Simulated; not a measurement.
**Sr2AlO3: one candidate of a structure search**

The task: take a trial cell of Sr2AlO3 to zero force and stress.

Computed with an electronic-structure code (DFT PBE, scalar-relativistic, plane waves, PAW, unless a step's input says otherwise).

## Step 1: Starting point

It takes space group P-3m1 (No. 164, trigonal). The conventional cell has a = 3.467 Å, b = 3.467 Å, c = 8.849 Å, α = 90.00°, β = 90.00°, γ = 120.00°. Sr (site symmetry 3m) has 6 O at 2.48 to 2.51 Å in its first shell of neighbours. Al (site symmetry -3m) is surrounded by 6 O at 2.48 Å. Around O (site symmetry 3m) lie 3 Al at 2.48 Å and 3 Sr at 2.51 Å. Around O (site symmetry -3m) lie 6 Sr at 2.48 Å.

Coordinates:

```
Sr Al O
1.0
     3.46651    0.00000    0.00000
    -1.73325    3.00209    0.00000
     0.00000    0.00000    8.84887
Sr Al O
2 1 3
Direct
  0.33333 0.66667 0.16470
  0.66667 0.33333 0.83530
  0.00000 0.00000 0.50000
  0.33333 0.66667 0.66500
  0.66667 0.33333 0.33500
  0.00000 0.00000 0.00000
```

The cell is invented: species swapped into a database cell of NaFe2O3 (P-3m1, No. 164), with Al on the Na sites and Sr on the Fe sites. Its size is a rough estimate.

## Step 2: A first look at the guess

The input, input.yaml:

```yaml
crystal:
  lattice:
    - [3.46650953, 0.0, 0.0]
    - [-1.73325477, 3.00208532, 0.0]
    - [0.0, 0.0, 8.84887139]
  atoms:
    - { symbol: Sr, position: [0.33333333, 0.66666667, 0.1647] }
    - { symbol: Sr, position: [0.66666667, 0.33333333, 0.8353] }
    - { symbol: Al, position: [0.0, 0.0, 0.5] }
    - { symbol: O, position: [0.33333333, 0.66666667, 0.66500002] }
    - { symbol: O, position: [0.66666667, 0.33333333, 0.33499998] }
    - { symbol: O, position: [0.0, 0.0, 0.0] }
basis:
  ecutwfc: 420
kpoints:
  mp_grid: { grid: [6, 6, 2] }
hamiltonian:
  xc: pbe
scf:
  occupations: { method: gaussian, width: 0.1 }
  lower_state_search: "off"
output:
  forces: true
  stress: true
  eigenvalues: true
```

Launch:

```
$ dft run input.yaml --threads 1 --pin off --max-ram 2560MiB --backend cpu --events-out ev --progress --plain --runs-dir out
```

Standard output, shortened:

```text
Warning: RAYON_NUM_THREADS=1 ignored (pool sized by the plan → 1); use --threads N
[...]
Pseudopotentials: kind: paw
Pseudopotential: Sr, paw, valence charge 10, recommended cutoff 420 eV (normal), Sr.paw
Pseudopotential: Al, paw, valence charge 3, recommended cutoff 420 eV (normal), Al.paw
Pseudopotential: O, paw, valence charge 6, recommended cutoff 420 eV (normal), O.paw
Functional definition: PBE
[...]
Crystal: 6 atoms, lattice volume = 92.088 Å³
Basis set: ecut = 420 eV, 1799 PW (Γ), exchange–correlation on 48×48×120 points (8 copies of the dense FFT grid, shifted against one another)
Bands: 27, of which v1, the nominal top of the filled ones, is band 21 counted from 1 (20 counted from 0)
Symmetry: 12 space group operations
[...]
SCF converged after 7 iterations
Free energy (F): -9332.969424 eV
[...]
E sigma→0 (E₀):  -9332.966895 eV
Entropy (-TS):   -0.005057 eV (-0.843 meV/atom)
Fermi energy:    10.267093 eV
[...]
--- Forces (eV/Å), atoms counted from 1 ---
  atom   1  Sr    -0.00000000     0.00000000     1.05750840
  atom   2  Sr    -0.00000000     0.00000000    -1.05750840
  atom   3  Al     0.00000000    -0.00000000     0.00000000
  atom   4  O     -0.00000000    -0.00000000    -1.09941906
  atom   5  O      0.00000000     0.00000000     1.09941906
  atom   6  O      0.00000000     0.00000000     0.00000000
[...]
--- Stress (GPa, compression-positive) ---
        4.141978       0.000000       0.000000
        0.000000       4.141978       0.000000
        0.000000       0.000000      -1.182024
  P = ⅓ Tr σ = 2.3673 GPa (23.673 kbar)
--- Band table (eV; the first three rows and the last of 14) ---
[... band rows left out ...]
[...]
```

Wall time 3.5 s (1 thread of Intel Xeon at 2.70GHz, shared host); peak memory 0.36 GiB.

Read-out: pressure 2.4 GPa, largest force 1.10 eV/Å, gap on this mesh none (metal). A guess like this is first relaxed loosely on the coarse mesh.

## Step 3: Spin check on a coarse mesh

input.yaml: that of step 2 with these lines changed.

```diff
@@ -9,5 +9,5 @@
     - { symbol: Al, position: [0.0, 0.0, 0.5] }
-    - { symbol: O, position: [0.33333333, 0.66666667, 0.66500002] }
-    - { symbol: O, position: [0.66666667, 0.33333333, 0.33499998] }
-    - { symbol: O, position: [0.0, 0.0, 0.0] }
+    - { symbol: O, position: [0.33333333, 0.66666667, 0.66500002], spin: 1.0 }
+    - { symbol: O, position: [0.66666667, 0.33333333, 0.33499998], spin: 1.0 }
+    - { symbol: O, position: [0.0, 0.0, 0.0], spin: 1.0 }
 basis:
@@ -25 +25,4 @@
   eigenvalues: true
+  populations: true
+magnetization:
+  spin_polarized: true
```

Launch:

```
$ dft run input.yaml --threads 1 --pin off --max-ram 2560MiB --backend cpu --events-out ev --progress --plain --runs-dir out
```

Standard output, shortened:

```text
[...]
SCF converged after 17 iterations
Magnetization: 0.0000 μB (20.5000 up, 20.5000 down)
Absolute magnetization: 0.0000 μB (∫|ρ↑−ρ↓|, with the PAW one-centre terms)
Spin contamination: 0.0000 ħ² per cell (⟨S²⟩ above its minimum at these occupations)
[...]
        0.000000       0.000000      -1.182505
  P = ⅓ Tr σ = 2.3670 GPa (23.670 kbar)
--- Band table (eV; the first three rows and the last of 28) ---
[... band rows left out ...]
[...]
--- Löwdin populations: 6 sites ---
  site symbol       q [e]    m [muB]
     0     Sr      8.3222    -0.0000
     1     Sr      8.3222    -0.0000
     2     Al      2.4118     0.0000
     3      O      6.9763     0.0000
     4      O      6.9763     0.0000
     5      O      7.3562     0.0000
  spilling = 0.015487 (of n_electrons = 41.000000)
```

Run time: 15 s. Hardware: 1 thread of Intel Xeon at 2.70GHz, shared host; peak memory 0.39 GiB.

Per atom:

```
atom  Löwdin electrons
 Sr1              8.32
 Sr2              8.32
 Al3              2.41
  O4              6.98
  O5              6.98
  O6              7.36
```

The Löwdin counts miss 0.64 of the 41 electrons, which the atomic orbitals do not span, so they are no charges.

The same cell is solved with trial moments on O. The largest site moment that stays is 0.00 μB and the cell's total 0.00 μB. The workflow keeps spin only above 0.25 μB on a site, so the next run goes without spin.

(Continued in part 2 of 3.)
